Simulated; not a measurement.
# TiAl4Ni3: from a guess to a relaxed structure, part 3 of 4

Where does this trial cell of TiAl4Ni3 go when cell and atoms are let free?

DFT PBE, scalar-relativistic, plane waves, PAW. Earlier steps stand in the parts before.

## (4) Relaxation on the finer mesh

The end of the coarse run is made exact in the group found at a tolerance of 0.06 Å and reduced to its primitive cell. The moments had died out, so spin is switched off.

Input file input.yaml:

```yaml
crystal:
  lattice:
    - [6.0378545294, 0.0, 0.0]
    - [0.0, 6.0378545294, 0.0]
    - [0.0, 0.0, 2.9065121416]
  atoms:
    - { symbol: Ti, position: [0.5, 0.5, 0.5] }
    - { symbol: Al, position: [0.2344145039, 0.7655854961, 0.0] }
    - { symbol: Al, position: [0.2344145039, 0.2344145039, 0.0] }
    - { symbol: Al, position: [0.7655854961, 0.7655854961, 0.0] }
    - { symbol: Al, position: [0.7655854961, 0.2344145039, 0.0] }
    - { symbol: Ni, position: [0.5, 0.0, 0.5] }
    - { symbol: Ni, position: [0.0, 0.0, 0.5] }
    - { symbol: Ni, position: [0.0, 0.5, 0.5] }
basis:
  ecutwfc: 420
kpoints:
  mp_grid: { grid: [6, 6, 14] }
hamiltonian:
  xc: pbe
scf:
  occupations: { method: gaussian, width: 0.1 }
output:
  forces: true
  stress: true
  eigenvalues: true
  write_density: true
  write_potential: true
  elf: true
  volumetric_format: npy
relax:
  adjacent_minimum: "off"
  f_tol: 0.01
  max_steps: 80
  cell: { stress_tol: 0.05 }
```

Command:

```sh
$ dft run input.yaml --threads 1 --pin off --max-ram 2560MiB --backend cpu --events-out ev --progress --plain --runs-dir out
```

Output:

```text
Warning: RAYON_NUM_THREADS=1 ignored (pool sized by the plan → 1); use --threads N
Engine: dft, x86_64-unknown-linux-gnu
Pseudopotentials: kind: paw
Pseudopotential: Ti, paw, valence charge 12, recommended cutoff 420 eV (normal), Ti.paw
Pseudopotential: Al, paw, valence charge 3, recommended cutoff 420 eV (normal), Al.paw
Pseudopotential: Ni, paw, valence charge 18, recommended cutoff 420 eV (normal), Ni.paw
Functional definition: PBE
  parameter kappa = 0.804
  parameter beta = 0.06672455060314922
  exchange = pbe_x(kappa = kappa, mu = beta*pi^2/3)
  correlation = pbe_c(beta = beta)
Crystal: 8 atoms, lattice volume = 105.959 Å³
Basis set: ecut = 420 eV, 2037 PW (Γ), exchange–correlation on 90×90×40 points (8 copies of the dense FFT grid, shifted against one another)
Bands: 47, of which v1, the nominal top of the filled ones, is band 39 counted from 1 (38 counted from 0)
Symmetry: 16 space group operations
Space group: P4/mmm (ITA 123), of the structure as read, at distance tolerance 4.7e-5 Å
k-points: 80 of 504
Non-local potential: Ti, projectors of the file, l = 0: 3, l = 1: 2, l = 2: 3, l = 3: 1
Non-local potential: Al, projectors of the file, l = 0: 2, l = 1: 2, l = 2: 1
Non-local potential: Ni, projectors of the file, l = 0: 3, l = 1: 2, l = 2: 3, l = 3: 1
PAW form: soft (Blöchl's): semilocal exchange-correlation on the pseudo side does not see the compensation charge
PAW one-centre angular grid: Ti, 590 points (default); XC on 64 Gauss nodes
PAW one-centre angular grid: Al, 110 points (default); XC on 64 Gauss nodes
PAW one-centre angular grid: Ni, 590 points (default); XC on 64 Gauss nodes
Initial density: superposition of atomic densities (neutral atoms: chi_scale 0, normalization atom), corrected by the library's trained network
Initial wavefunctions: pseudopotential atomic-orbital guess
Functional: x = pbe(κ = 0.804, μ = 0.2195149727645171), c = pbe(β = 0.06672455060314922)
SCF iter   1: F=—  HF=-22172.884285 eV  |F-HF|=—  |Δ(HF+E_count)|=         —  Δρ=8.04e-3  dr2=4.47e-2  ethr=1.77e-3  ⟨swp⟩=8.2  Hψ=15761  notcnv=0
preconditioner: auto → Kerker (q_TF=auto, 2.592 Å⁻¹)  [metal: Δε(μ)=0.005 eV  Ē_g=5.193 eV  σ=0.100 eV  W_gap=0.03  n_scr=30 (ndim 8)  ℏωp=24.5 eV  f_vac=0.000  D(μ)=3.86/eV (n_scr^D=30)]
SCF iter   2: F=—  HF=-22172.881759 eV  |F-HF|=—  |Δ(HF+E_count)|=   2.53e-3  Δρ=2.28e-3  dr2=3.60e-3  ethr=5.74e-5  ⟨swp⟩=1.8  Hψ=4670  notcnv=0
SCF iter   3: F=—  HF=-22172.881014 eV  |F-HF|=—  |Δ(HF+E_count)|=   7.44e-4  Δρ=1.18e-3  dr2=1.54e-3  ethr=4.62e-6  ⟨swp⟩=2.2  Hψ=6073  notcnv=0
SCF iter   4: F=—  HF=-22172.880827 eV  |F-HF|=—  |Δ(HF+E_count)|=   1.87e-4  Δρ=2.90e-4  dr2=1.03e-4  ethr=1.97e-6  ⟨swp⟩=1.5  Hψ=4156  notcnv=0
SCF iter   5: F=—  HF=-22172.880811 eV  |F-HF|=—  |Δ(HF+E_count)|=   1.61e-5  Δρ=1.57e-4  dr2=1.91e-5  ethr=1.32e-7  ⟨swp⟩=2.0  Hψ=5438  notcnv=0
SCF iter   6: F=—  HF=-22172.880853 eV  |F-HF|=—  |Δ(HF+E_count)|=   4.12e-5  Δρ=1.50e-5  dr2=1.59e-7  ethr=2.44e-8  ⟨swp⟩=2.1  Hψ=4781  notcnv=0
SCF iter   7: F=-22172.880853 eV  HF=-22172.880853 eV  |F-HF|=6.88e-8  |Δ(HF+E_count)|=   3.16e-8  Δρ=8.91e-6  dr2=6.82e-8  ethr=1.28e-10  ⟨swp⟩=12.5  Hψ=26712  notcnv=0
SCF 1 converged in 7 iterations: F = -22172.880853 eV  dr2 = 6.82e-8
relax step   1: F+E_penalty+E_count = -22172.88085253 eV  Δ(F+E_penalty+E_count) = +0.000e0 eV  max|allowed force component| = 2.815e-2 eV/Å  Δτ_max = 0.0000 Å  P = +0.076 GPa  Ω = 105.959 Å³  (7 SCF iters, dr2 threshold 1.00e-7 eV, accepted)
Crystal: 8 atoms, lattice volume = 105.947 Å³
Initial density: handed on by an earlier stage of this run
Initial wavefunctions: those handed on with the density
iter 1 solved again at ethr=2.27e-6 eV; its pass at ethr=3.10e-3 eV (dr2=1.77e-3 eV) is discarded
SCF iter   1: F=—  HF=-22172.881476 eV  |F-HF|=—  |Δ(HF+E_count)|=         —  Δρ=7.51e-4  dr2=1.78e-3  ethr=2.27e-6  ⟨swp⟩=2.9  Hψ=16111  notcnv=0
preconditioner: auto → Kerker (q_TF=auto, 2.593 Å⁻¹)  [metal: Δε(μ)=0.021 eV  Ē_g=5.179 eV  σ=0.100 eV  W_gap=0.12  n_scr=30 (ndim 8)  ℏωp=24.5 eV  f_vac=0.000  D(μ)=4.01/eV (n_scr^D=38)]
SCF iter   2: F=—  HF=-22172.881404 eV  |F-HF|=—  |Δ(HF+E_count)|=   7.16e-5  Δρ=3.48e-4  dr2=5.36e-4  ethr=2.27e-6  ⟨swp⟩=1.0  Hψ=3760  notcnv=0
SCF iter   3: F=—  HF=-22172.881360 eV  |F-HF|=—  |Δ(HF+E_count)|=   4.48e-5  Δρ=1.43e-4  dr2=3.03e-5  ethr=6.87e-7  ⟨swp⟩=1.1  Hψ=3772  notcnv=0
SCF iter   4: F=—  HF=-22172.881399 eV  |F-HF|=—  |Δ(HF+E_count)|=   3.92e-5  Δρ=5.88e-5  dr2=2.87e-6  ethr=3.89e-8  ⟨swp⟩=2.0  Hψ=4777  notcnv=0
SCF iter   5: F=—  HF=-22172.881398 eV  |F-HF|=—  |Δ(HF+E_count)|=   5.85e-7  Δρ=1.40e-5  dr2=2.04e-7  ethr=3.69e-9  ⟨swp⟩=2.0  Hψ=6691  notcnv=0
SCF iter   6: F=-22172.881398 eV  HF=-22172.881398 eV  |F-HF|=5.65e-8  |Δ(HF+E_count)|=   5.26e-8  Δρ=7.19e-6  dr2=5.53e-8  ethr=2.54e-10  ⟨swp⟩=9.0  Hψ=25296  notcnv=0
SCF 2 converged in 6 iterations: F = -22172.881398 eV  dr2 = 5.53e-8
relax step   2: F+E_penalty+E_count = -22172.88139803 eV  Δ(F+E_penalty+E_count) = -5.455e-4 eV  max|allowed force component| = 9.300e-3 eV/Å  Δτ_max = 0.0026 Å  P = +0.066 GPa  Ω = 105.947 Å³  energy of the carried Pulay correction = +4.249e-6 eV  (6 SCF iters, dr2 threshold 1.98e-7 eV, accepted)
Crystal: 8 atoms, lattice volume = 106.012 Å³
iter 1 solved again at ethr=4.28e-7 eV; its pass at ethr=3.10e-3 eV (dr2=3.34e-4 eV) is discarded
SCF iter   1: F=—  HF=-22172.881582 eV  |F-HF|=—  |Δ(HF+E_count)|=         —  Δρ=4.43e-4  dr2=3.36e-4  ethr=4.28e-7  ⟨swp⟩=2.0  Hψ=16397  notcnv=0
preconditioner: auto → Kerker (q_TF=auto, 2.592 Å⁻¹)  [metal: Δε(μ)=0.030 eV  Ē_g=5.179 eV  σ=0.100 eV  W_gap=0.17  n_scr=30 (ndim 8)  ℏωp=24.5 eV  f_vac=0.000  D(μ)=3.98/eV (n_scr^D=30)]
SCF iter   2: F=—  HF=-22172.881567 eV  |F-HF|=—  |Δ(HF+E_count)|=   1.56e-5  Δρ=2.14e-4  dr2=1.06e-4  ethr=4.28e-7  ⟨swp⟩=1.0  Hψ=3760  notcnv=0
SCF iter   3: F=—  HF=-22172.881557 eV  |F-HF|=—  |Δ(HF+E_count)|=   9.96e-6  Δρ=1.19e-4  dr2=1.59e-5  ethr=1.36e-7  ⟨swp⟩=1.0  Hψ=3762  notcnv=0
SCF iter   4: F=—  HF=-22172.881591 eV  |F-HF|=—  |Δ(HF+E_count)|=   3.38e-5  Δρ=2.26e-5  dr2=7.58e-7  ethr=2.03e-8  ⟨swp⟩=2.1  Hψ=5268  notcnv=0
iter 5 did not close the SCF: its close was put off for the readings that it lacked (scf_convergence_deferred on its scf_iter line)
SCF iter   5: F=-22172.881590 eV  HF=-22172.881590 eV  |F-HF|=4.89e-8  |Δ(HF+E_count)|=   1.98e-7  Δρ=7.46e-6  dr2=5.50e-8  ethr=9.71e-10  ⟨swp⟩=2.0  Hψ=6451  notcnv=0
SCF iter   6: F=-22172.881590 eV  HF=-22172.881590 eV  |F-HF|=1.26e-8  |Δ(HF+E_count)|=   5.04e-9  Δρ=3.98e-6  dr2=1.39e-8  ethr=7.06e-11  ⟨swp⟩=5.8  Hψ=22516  notcnv=0
SCF 3 converged in 6 iterations: F = -22172.881590 eV  dr2 = 1.39e-8
relax step   3: F+E_penalty+E_count = -22172.88159041 eV  Δ(F+E_penalty+E_count) = -1.924e-4 eV  max|allowed force component| = 2.885e-3 eV/Å  Δτ_max = 0.0015 Å  P = -0.040 GPa  Ω = 106.012 Å³  energy of the carried Pulay correction = -1.816e-5 eV  (6 SCF iters, dr2 threshold 1.05e-7 eV, accepted)
Crystal: 8 atoms, lattice volume = 105.971 Å³
iter 1 solved again at ethr=1.89e-7 eV; its pass at ethr=3.10e-3 eV (dr2=1.48e-4 eV) is discarded
SCF iter   1: F=—  HF=-22172.881580 eV  |F-HF|=—  |Δ(HF+E_count)|=         —  Δρ=2.49e-4  dr2=1.44e-4  ethr=1.89e-7  ⟨swp⟩=1.4  Hψ=12883  notcnv=0
preconditioner: auto → Kerker (q_TF=auto, 2.592 Å⁻¹)  [metal: Δε(μ)=0.030 eV  Ē_g=5.180 eV  σ=0.100 eV  W_gap=0.17  n_scr=30 (ndim 8)  ℏωp=24.5 eV  f_vac=0.000  D(μ)=3.98/eV (n_scr^D=30)]
SCF iter   2: F=—  HF=-22172.881579 eV  |F-HF|=—  |Δ(HF+E_count)|=   7.43e-7  Δρ=1.04e-4  dr2=3.84e-5  ethr=1.85e-7  ⟨swp⟩=1.0  Hψ=3760  notcnv=0
SCF iter   3: F=—  HF=-22172.881616 eV  |F-HF|=—  |Δ(HF+E_count)|=   3.66e-5  Δρ=2.74e-5  dr2=1.60e-6  ethr=4.93e-8  ⟨swp⟩=1.2  Hψ=3790  notcnv=0
SCF iter   4: F=—  HF=-22172.881613 eV  |F-HF|=—  |Δ(HF+E_count)|=   3.32e-6  Δρ=1.17e-5  dr2=1.30e-7  ethr=2.05e-9  ⟨swp⟩=1.7  Hψ=4474  notcnv=0
SCF iter   5: F=—  HF=-22172.881613 eV  |F-HF|=—  |Δ(HF+E_count)|=   1.84e-8  Δρ=2.68e-6  dr2=1.06e-8  ethr=1.67e-10  ⟨swp⟩=2.0  Hψ=4907  notcnv=0
SCF iter   6: F=-22172.881613 eV  HF=-22172.881613 eV  |F-HF|=6.98e-10  |Δ(HF+E_count)|=   1.61e-9  Δρ=7.88e-7  dr2=8.08e-10  ethr=1.25e-11  ⟨swp⟩=6.1  Hψ=19828  notcnv=0
SCF 4 converged in 6 iterations: F = -22172.881613 eV  dr2 = 8.08e-10
relax step   4: F+E_penalty+E_count = -22172.88161258 eV  Δ(F+E_penalty+E_count) = -2.217e-5 eV  max|allowed force component| = 1.326e-3 eV/Å  Δτ_max = 0.0004 Å  P = +0.011 GPa  Ω = 105.971 Å³  energy of the carried Pulay correction = -4.286e-6 eV  (6 SCF iters, dr2 threshold 9.72e-9 eV, accepted)
Initial wavefunctions: pseudopotential atomic-orbital guess (no wavefunctions were taken with the density)
iter 1 solved again at ethr=2.79e-6 eV; its pass at ethr=3.10e-3 eV (dr2=2.17e-3 eV) is discarded
SCF iter   1: F=—  HF=-22172.881549 eV  |F-HF|=—  |Δ(HF+E_count)|=         —  Δρ=1.04e-4  dr2=2.58e-7  ethr=2.79e-6  ⟨swp⟩=2.0  Hψ=22248  notcnv=0
eigensolver tolerance schedule: the retry pair's looser diagonalisation over-reported the residual by 8414.02 of it (diagonalisation noise at an unbounded share of the residual, at the tolerance the schedule requests for it); recorded, not acted on — ethr = c·dr2/N_el stays at c = 1.0e-1
preconditioner: auto → Kerker (q_TF=auto, 2.592 Å⁻¹)  [metal: Δε(μ)=0.031 eV  Ē_g=5.182 eV  σ=0.100 eV  W_gap=0.17  n_scr=30 (ndim 8)  ℏωp=24.5 eV  f_vac=0.000  D(μ)=3.97/eV (n_scr^D=30)]
SCF iter   2: F=—  HF=-22172.881613 eV  |F-HF|=—  |Δ(HF+E_count)|=   6.40e-5  Δρ=5.29e-5  dr2=6.45e-8  ethr=3.31e-10  ⟨swp⟩=2.8  Hψ=8412  notcnv=0  defer=1
SCF iter   3: F=—  HF=-22172.881619 eV  |F-HF|=—  |Δ(HF+E_count)|=   5.73e-6  Δρ=4.84e-6  dr2=2.00e-9  ethr=8.26e-11  ⟨swp⟩=1.0  Hψ=3759  notcnv=0  defer=1
SCF iter   4: F=—  HF=-22172.881619 eV  |F-HF|=—  |Δ(HF+E_count)|=   4.32e-8  Δρ=6.51e-7  dr2=2.34e-10  ethr=2.57e-12  ⟨swp⟩=2.0  Hψ=6012  notcnv=0  defer=1
iter 5 did not close the SCF: its close was put off for the readings that it lacked (scf_convergence_deferred on its scf_iter line)
SCF iter   5: F=-22172.881619 eV  HF=-22172.881619 eV  |F-HF|=1.09e-11  |Δ(HF+E_count)|=  1.64e-10  Δρ=1.89e-7  dr2=2.88e-11  ethr=1.00e-12  ⟨swp⟩=1.0  Hψ=3761  notcnv=0  defer=1
SCF iter   6: F=-22172.881619 eV  HF=-22172.881619 eV  |F-HF|=7.28e-12  |Δ(HF+E_count)|=  3.64e-12  Δρ=5.94e-8  dr2=4.61e-12  ethr=1.00e-12  ⟨swp⟩=4.7  Hψ=17416  notcnv=0
SCF 5 converged in 6 iterations: F = -22172.881619 eV  dr2 = 4.61e-12
relax step   5: F+E_penalty+E_count = -22172.88161856 eV  Δ(F+E_penalty+E_count) = -5.979e-6 eV  max|allowed force component| = 1.311e-3 eV/Å  Δτ_max = 0.0000 Å  P = +0.011 GPa  Ω = 105.971 Å³  stress off target by 1.50e-2 GPa  SCF on the basis re-selected at this cell (its energy is not comparable with the rows above)  (6 SCF iters)
basis re-selected at this cell: Δ(F+E_penalty+E_count) = -5.979e-6 eV, ΔP = +0.000 GPa vs the last step (what re-selecting the basis moved, of the pressure what is left beyond the Pulay correction that the steps carried, after the strain that the cell walked since its last selection, with what the two solves' SCF thresholds leave and, on support functions, any second-order correction that the steps lacked; it is no measure of the basis error at this ecutwfc). This SCF's stress stands 1.50e-2 GPa from its target on what of the cell is left free (relax.cell.stress_tol is 5.00e-2 GPa) and its largest allowed force component is 1.31e-3 eV/Å (relax.f_tol is 1.00e-2 eV/Å): within both
SCF converged after 6 iterations
Free energy (F): -22172.881619 eV
Harris-Foulkes:  -22172.881619 eV  (|F-HF|=7.28e-12)
Internal energy: -22172.861765 eV  (E = F + TS)
E sigma→0 (E₀):  -22172.871692 eV
Entropy (-TS):   -0.019853 eV (-2.482 meV/atom)
Fermi energy:    12.778093 eV
--- Per-component energies (eV) ---
  E_band       = -1213.836301
  E_kinetic    = 1227.087752
  E_local      = -14999.451174  (includes V_loc(G=0)·N_el)
  E_nonlocal   = 1965.097771
  E_hartree    = 6474.453140
  E_xc         = -514.871450
  E_vxc        = -571.199311  (∫ρ·V_xc dr)
  E_paw        = -7818.752701  (= ΣΔE_a)
  E_vpaw       = -1784.279500  (= ΣTr[D̂ρ^β])
  E_aug_tail   = 0.001707  (compensation charges beyond the density's cutoff)
  E_ewald      = -8506.426811
  E_smearing   = -0.019853  (= −TS)
  E_closure    = 0.000000  (closes the sum)
  Σ components = -22172.881619   (vs F -22172.881619, Δ=0.00e0)
--- Forces (eV/Å), atoms counted from 1 ---
  atom   1  Ti     0.00000000     0.00000000     0.00000000
  atom   2  Al    -0.00131133     0.00131133     0.00000000
  atom   3  Al    -0.00131133    -0.00131133     0.00000000
  atom   4  Al     0.00131133     0.00131133     0.00000000
  atom   5  Al     0.00131133    -0.00131133     0.00000000
  atom   6  Ni     0.00000000     0.00000000     0.00000000
  atom   7  Ni     0.00000000     0.00000000     0.00000000
  atom   8  Ni     0.00000000    -0.00000000     0.00000000
  max |Σ_I F_I| component: 8.67e-18 eV/Å
--- Stress (GPa, compression-positive) ---
        0.009408       0.000000       0.000000
        0.000000       0.009408       0.000000
        0.000000       0.000000       0.014954
  P = ⅓ Tr σ = 0.0113 GPa (0.113 kbar)
--- Band table (eV; the first three rows and the last of 80) ---
  k-point 0: bands = ["-90.6140", "-90.3300", "-90.3300", "-51.0336", "-51.0336", "-51.0134", "-50.7908", "-50.7908", "-50.7734", "-50.7734", "-50.6467", "-50.6467", "-43.6556", "-20.0162", "-20.0162", "-19.6982", "2.2736", "6.1046", "6.1046", "6.3578", "6.7915", "7.6137", "9.7451", "9.9111", "9.9828", "10.2138", "10.2138", "10.5056", "10.6548", "10.6548", "10.7064", "10.7670", "11.2594", "11.2594", "11.3506", "11.3506", "11.3652", "11.7485", "12.4314", "12.4836", "14.7753", "14.7985", "14.7985", "15.3781", "16.3239", "17.5051", "17.5051"]
  k-point 1: bands = ["-90.6139", "-90.3299", "-90.3299", "-51.0336", "-51.0336", "-51.0143", "-50.7907", "-50.7907", "-50.7733", "-50.7733", "-50.6477", "-50.6476", "-43.6536", "-20.0140", "-20.0140", "-19.7165", "2.3659", "6.1626", "6.1626", "6.4483", "6.8868", "7.6711", "9.7744", "9.9348", "10.0237", "10.0658", "10.0658", "10.5268", "10.7159", "10.7251", "10.7251", "10.7761", "11.3024", "11.3024", "11.3627", "11.3627", "11.4103", "11.7508", "12.4538", "12.5012", "14.6696", "14.6696", "14.7794", "15.3762", "16.3296", "17.6008", "17.6563"]
  k-point 2: bands = ["-90.6138", "-90.3298", "-90.3298", "-51.0333", "-51.0333", "-51.0170", "-50.7905", "-50.7905", "-50.7731", "-50.7731", "-50.6503", "-50.6503", "-43.6480", "-20.0078", "-20.0078", "-19.7676", "2.6411", "6.3325", "6.3325", "6.7174", "7.1681", "7.8377", "9.8019", "9.8183", "9.8183", "10.0016", "10.1648", "10.5856", "10.7351", "10.7351", "10.7426", "10.8018", "11.2012", "11.2012", "11.5303", "11.6378", "11.6378", "11.7575", "12.5239", "12.5543", "14.3611", "14.3611", "14.7828", "15.2697", "16.2793", "16.3393", "18.0651"]
  k-point 79: bands = ["-90.6128", "-90.3288", "-90.3288", "-51.0328", "-51.0319", "-51.0319", "-50.7893", "-50.7892", "-50.7720", "-50.7719", "-50.6655", "-50.6655", "-43.6152", "-20.0596", "-19.9719", "-19.9719", "7.0580", "7.4449", "7.4449", "7.9747", "8.3362", "8.4593", "8.4593", "9.0364", "9.7936", "10.0278", "10.0278", "10.0596", "10.4781", "10.8001", "10.8001", "10.9142", "10.9142", "11.0948", "11.3270", "11.7974", "12.4114", "12.4181", "12.4181", "12.9232", "12.9232", "13.1666", "13.4232", "16.7689", "17.1933", "17.1969", "17.3958"]
--- Relaxed structure (4 steps of the walk, 4 accepted, 1 SCFs on fresh bases) ---
  F+E_penalty+E_count = -22172.88161856 eV   max|allowed force component| = 1.311e-3 eV/Å   (the final SCF, on the basis selected at the relaxed cell)
  cell:  # Å, volume = 105.9713 Å³
    - [6.025707618587164, 0.0, 0.0]
    - [0.0, 6.025707618587164, 0.0]
    - [0.0, 0.0, 2.9185850608316337]
  atoms:
    - { symbol: Ti, position: [0.5, 0.5, 0.5] }
    - { symbol: Al, position: [0.2349456907215508, 0.7650543092784492, 0.0] }
    - { symbol: Al, position: [0.2349456907215508, 0.2349456907215508, 0.0] }
    - { symbol: Al, position: [0.7650543092784492, 0.7650543092784492, 0.0] }
    - { symbol: Al, position: [0.7650543092784492, 0.2349456907215508, 0.0] }
    - { symbol: Ni, position: [0.5, 5.6114829738269475e-21, 0.5] }
    - { symbol: Ni, position: [-5.943417710242324e-35, 5.6114829738269475e-21, 0.5] }
    - { symbol: Ni, position: [1.3705994719636388e-36, 0.5, 0.5] }
```

It took 4.8 min on 1 thread of Intel Xeon at 2.50GHz (Skylake/Cascade Lake), shared host; peak memory 0.63 GiB.

Step by step:

```
step  E - E(step 1) (eV/cell)  largest force component (eV/Å)  pressure (GPa)  volume (Å³)
   1                   0.0000                          0.0282            0.08       105.96
   2                  -0.0005                          0.0093            0.07       105.95
   3                  -0.0007                          0.0029           -0.04       106.01
   4                  -0.0008                          0.0013            0.01       105.97
   5                  -0.0008                          0.0013            0.01       105.97
```

Step 1 is the start. Step 5 repeats the geometry before it on a plane-wave basis chosen anew for that cell, so its energy need not be comparable with the rows above.

|  | before | after | change |
| --- | --- | --- | --- |
| a (Å) | 6.038 | 6.026 | -0.2 % |
| b (Å) | 6.038 | 6.026 | -0.2 % |
| c (Å) | 2.907 | 2.919 | +0.4 % |
| volume (Å³/atom) | 13.24 | 13.25 | 0.0 % |
| shortest distance (Å) | 2.474 | 2.478 | +0.2 % |
| space group (0.01 Å) | P4/mmm | P4/mmm | same |

Forces and stress were held to the start's 16 operations: a distortion of lower symmetry was not tested.

Density in a lattice plane of the grid's cell (edges 6.03 and 6.03 Å, at 0.500 of the third edge), which holds Ti and Ni.

Values in e/Å³, 12 rows by 12 columns:
```
 8.78  2.14  0.32  0.21  0.31  1.97  8.07  1.97  0.31  0.21  0.32  2.14
 0.42  0.32  0.23  0.21  0.23  0.31  0.40  0.31  0.23  0.21  0.23  0.32
 0.20  0.21  0.21  0.21  0.21  0.20  0.19  0.20  0.21  0.21  0.21  0.21
 0.42  0.31  0.23  0.21  0.21  0.27  0.38  0.27  0.21  0.21  0.23  0.31
 7.66  1.97  0.31  0.20  0.27  1.97  5.03  1.97  0.27  0.20  0.31  1.97
50.97  8.07  0.40  0.19  0.38  5.03  9.91  5.03  0.38  0.19  0.40  8.07
 7.66  1.97  0.31  0.20  0.27  1.97  5.03  1.97  0.27  0.20  0.31  1.97
 0.42  0.31  0.23  0.21  0.21  0.27  0.38  0.27  0.21  0.21  0.23  0.31
 0.20  0.21  0.21  0.21  0.21  0.20  0.19  0.20  0.21  0.21  0.21  0.21
 0.42  0.32  0.23  0.21  0.23  0.31  0.40  0.31  0.23  0.21  0.23  0.32
 8.78  2.14  0.32  0.21  0.31  1.97  8.07  1.97  0.31  0.21  0.32  2.14
55.56  8.78  0.42  0.20  0.42  7.66 50.97  7.66  0.42  0.20  0.42  8.78
```
Columns run along the first of these edges and rows up along the second, over one cell in 12 and 12 even steps from the bottom left corner. Atoms in the plane (fractional): Ti at (0.50, 0.50), Ni at (0.50, 0.00), Ni at (1.00, 0.00), Ni at (0.00, 0.50).

ELF in the same plane.

Ten even steps from '0' (0.05) to '9' (0.71):
```
753223431235653213432235
332234542223332224543223
222345664321112346654322
233566776543334567766533
344567777654445677776544
223567776421112467776532
112356763112221136765321
332235531268886213553223
753224421597479512442235
974223411583038511432247
753224421597479512442235
332235531268886213553223
112356763112221136765321
223567776421112467776532
344567777654445677776544
233566776543334567766533
222345664321112346654322
332234542223332224543223
753223431235653213432235
974212321247974212321247
```
Columns run along the first of these edges and rows up along the second, over one cell in 24 and 20 even steps from the bottom left corner. Atoms in the plane (fractional): Ti at (0.50, 0.50), Ni at (0.50, 0.00), Ni at (1.00, 0.00), Ni at (0.00, 0.50).

Both are smooth fields of the valence electrons: close to the nuclei they are not physical.

Outside the cores ELF peaks at 0.73 beside Al, off the lines to its neighbours, 1.0 Å from Al.

(Part 3 of 4 ends here.)
